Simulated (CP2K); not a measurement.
# GFN1-xTB run of C2H5BOSi (SMILES BC1=CO[SiH2]1)

What is the vertical singlet–triplet gap of C2H5BOSi at GFN1-xTB? 

Program for the calculation: CP2K 2026.2.

1 further run of the same task is left out (it didn't finish).

### 1 Starting point

C2H5BOSi: 10 atoms, total charge 0, spin state singlet. SMILES: `BC1=CO[SiH2]1`. The shape is that of a GFN2-xTB optimisation.

Bond lengths: B1–C2 1.514 Å, C2–C3 1.358 Å, C3–O4 1.350 Å, C2–Si5 1.898 Å, O4–Si5 1.736 Å, B1–H6 1.171 Å, B1–H7 1.171 Å, C3–H8 1.080 Å, Si5–H9 1.453 Å, Si5–H10 1.454 Å. Some angles: B1–C2–C3 130.6°, B1–C2–Si5 144.8°, C3–C2–Si5 84.5°, C2–C3–O4 109.3°, C3–O4–Si5 91.5°, C2–Si5–O4 74.7°, C2–B1–H6 119.1°, C2–B1–H7 120.6°, C2–C3–H8 132.9°, O4–C3–H8 117.8°.

### 2 A single-point energy at GFN1-xTB

Contents of calc.inp:

```
&GLOBAL
 PROJECT_NAME calc
 RUN_TYPE ENERGY
 PRINT_LEVEL MEDIUM
&END GLOBAL
&FORCE_EVAL
 METHOD QS
 &DFT
  CHARGE 0
  MULTIPLICITY 1
  &QS
   METHOD XTB
   EPS_DEFAULT 1.0E-10
   &XTB
    GFN_TYPE 1
    CHECK_ATOMIC_CHARGES F
   &END XTB
  &END QS
  &POISSON
   PERIODIC NONE
   POISSON_SOLVER ANALYTIC
  &END POISSON
  &SCF
   SCF_GUESS ATOMIC
   EPS_SCF 1.0E-06
   MAX_SCF 50
   &OT ON
    MINIMIZER DIIS
    PRECONDITIONER FULL_ALL
   &END OT
   &OUTER_SCF
    EPS_SCF 1.0E-06
    MAX_SCF 8
   &END OUTER_SCF
  &END SCF
  &PRINT
   &MOMENTS
    PERIODIC F
    REFERENCE COM
    MAX_MOMENT 1
   &END MOMENTS
   &MO_CUBES
    NLUMO 5
    NHOMO -1
    WRITE_CUBE F
   &END MO_CUBES
   &HIRSHFELD OFF
   &END HIRSHFELD
  &END PRINT
 &END DFT
 &SUBSYS
  &CELL
   ABC [angstrom] 15 13.9 13
   PERIODIC NONE
  &END CELL
  &COORD
   B     -1.345100     0.934140    -0.918500
   C     -0.303080     0.128550    -0.171790
   C     -0.359770    -1.124370     0.349680
   O      0.822440    -1.419540     0.930270
   Si     1.470970     0.133670     0.503450
   H     -2.398790     0.461410    -1.114750
   H     -1.103570     2.015610    -1.295880
   H     -1.136860    -1.873930     0.378520
   H      1.767480     0.837260     1.739870
   H      2.586270    -0.092810    -0.400860
  &END COORD
  &TOPOLOGY
   &CENTER_COORDINATES
   &END CENTER_COORDINATES
  &END TOPOLOGY
 &END SUBSYS
&END FORCE_EVAL
```

The run is started by

```bash
$ OMP_NUM_THREADS=1 cp2k.psmp -i calc.inp > calc.out 2>&1
```

What it wrote:

```text
CP2K| version string:                                       CP2K version 2026.2
[...]
 GLOBAL| Method name                                                        CP2K
[...]
 GLOBAL| Run type                                                         ENERGY
[...]
                             - Atoms:                                         10
[...]
                             - Spherical basis functions:                     35
[...]
 Number of electrons:                                                         26
[...]
     1 OT DIIS     0.15E+00    0.0     0.10819520       -14.6944772320 -1.47E+01
[...]
    15 OT DIIS     0.15E+00    0.0     0.00000026       -14.8530082385 -3.65E-11
  *** SCF run converged in    15 steps ***
[...]
 TB_DIPOLE| Moment [Debye]          0.56933805       0.49441985       0.00078942
 TB_DIPOLE| Derivative [a.u.]       0.00000000       0.00000000       0.00000000
[...]
 ENERGY| Total FORCE_EVAL ( QS ) energy [hartree]            -14.853008238455050
[...]
```

Wall time 1.2 s (1 thread of Intel Xeon 6975P-C (Granite Rapids), shared host); peak memory 0.19 GiB.

### 3 The triplet

Contents of molecule.inp:

```
&global
  project molecule
  run_type ENERGY
  print_level MEDIUM
&end
&force_eval
  method QUICKSTEP
  &dft
    multiplicity 3
    uks T
    &qs
      method XTB
      eps_default 1.0E-10
      &xtb
        gfn_type 1
        check_atomic_charges F
      &end
    &end
    &poisson
      periodic NONE
      poisson_solver ANALYTIC
    &end
    # SCF settings
    &scf
      scf_guess ATOMIC
      eps_scf 1.0E-06
      max_scf 80
      &diagonalization
        algorithm STANDARD
      &end
      &mixing
        method BROYDEN_MIXING
        alpha 0.2
        nbuffer 8
      &end
    &end
    # extra output
    &print
      &moments
        periodic F
        reference COM
        max_moment 1
      &end
      &mo ON
        energies T
        occupation_numbers T
        ndigits 6
        &each
          qs_scf 0
        &end
        add_last NUMERIC
      &end
      &hirshfeld OFF
      &end
    &end
  &end
  # atoms, cell and kinds
  &subsys
    &cell
      abc 15 13.9 13
      periodic NONE
    &end
    &coord
      B     -1.345100     0.934140    -0.918500
      C     -0.303080     0.128550    -0.171790
      C     -0.359770    -1.124370     0.349680
      O      0.822440    -1.419540     0.930270
      Si     1.470970     0.133670     0.503450
      H     -2.398790     0.461410    -1.114750
      H     -1.103570     2.015610    -1.295880
      H     -1.136860    -1.873930     0.378520
      H      1.767480     0.837260     1.739870
      H      2.586270    -0.092810    -0.400860
    &end
    &topology
      &center_coordinates
      &end
    &end
  &end
&end
```

The run is started by

```bash
$ OMP_NUM_THREADS=1 cp2k.psmp -i molecule.inp -o molecule.out
```

What it wrote:

```text
CP2K| version string:                                       CP2K version 2026.2
[...]
 GLOBAL| Method name                                                        CP2K
[...]
 GLOBAL| Run type                                                         ENERGY
[...]
                             - Atoms:                                         10
[...]
                             - Spherical basis functions:                     35
[...]
 Number of electrons:                                                         14
[...]
     1 NoMix/Diag. 0.20E+00    0.0     0.72640652       -14.5572140139 -1.46E+01
[...]
    67 Broy./Diag. 0.20E+00    0.0     0.00000041       -14.7236010307  1.10E-06
  *** SCF run converged in    67 steps ***
[...]
 TB_DIPOLE| Moment [Debye]          1.21561244       1.17294331      -0.04595183
 TB_DIPOLE| Derivative [a.u.]       0.00000000       0.00000000       0.00000000
[...]
 ENERGY| Total FORCE_EVAL ( QS ) energy [hartree]            -14.723601030715690
[...]
```

It took 1.2 s on 1 thread of Intel Xeon 6975P-C (Granite Rapids), shared host; peak memory 0.19 GiB.

### 4 Summary of results

Level: GFN1-xTB.

```
                                          quantity         value
                             singlet: total energy  -14.85301 Eh
singlet: dipole moment (from atomic charges alone)        0.75 D
                              singlet: HOMO energy     -11.32 eV
                        singlet: dispersion energy  -8.33 kJ/mol
                             triplet: total energy  -14.72360 Eh
triplet: dipole moment (from atomic charges alone)        1.69 D
       triplet: HOMO energy (highest over α and β)      -7.40 eV
                        triplet: dispersion energy  -8.33 kJ/mol
  vertical energy of the triplet above the singlet      3.521 eV
```

In words: The method runs without spin polarisation, so open shells lack the exchange term that lowers high spin: such gaps come out too high and can have the wrong sign. At this shape the triplet lies 3.52 eV (340 kJ/mol) above the singlet. The dipole (singlet) comes from point charges on the atoms alone, without atomic dipoles, so it is partial. The dipole (triplet) comes from point charges on the atoms alone, without atomic dipoles, so it is partial.
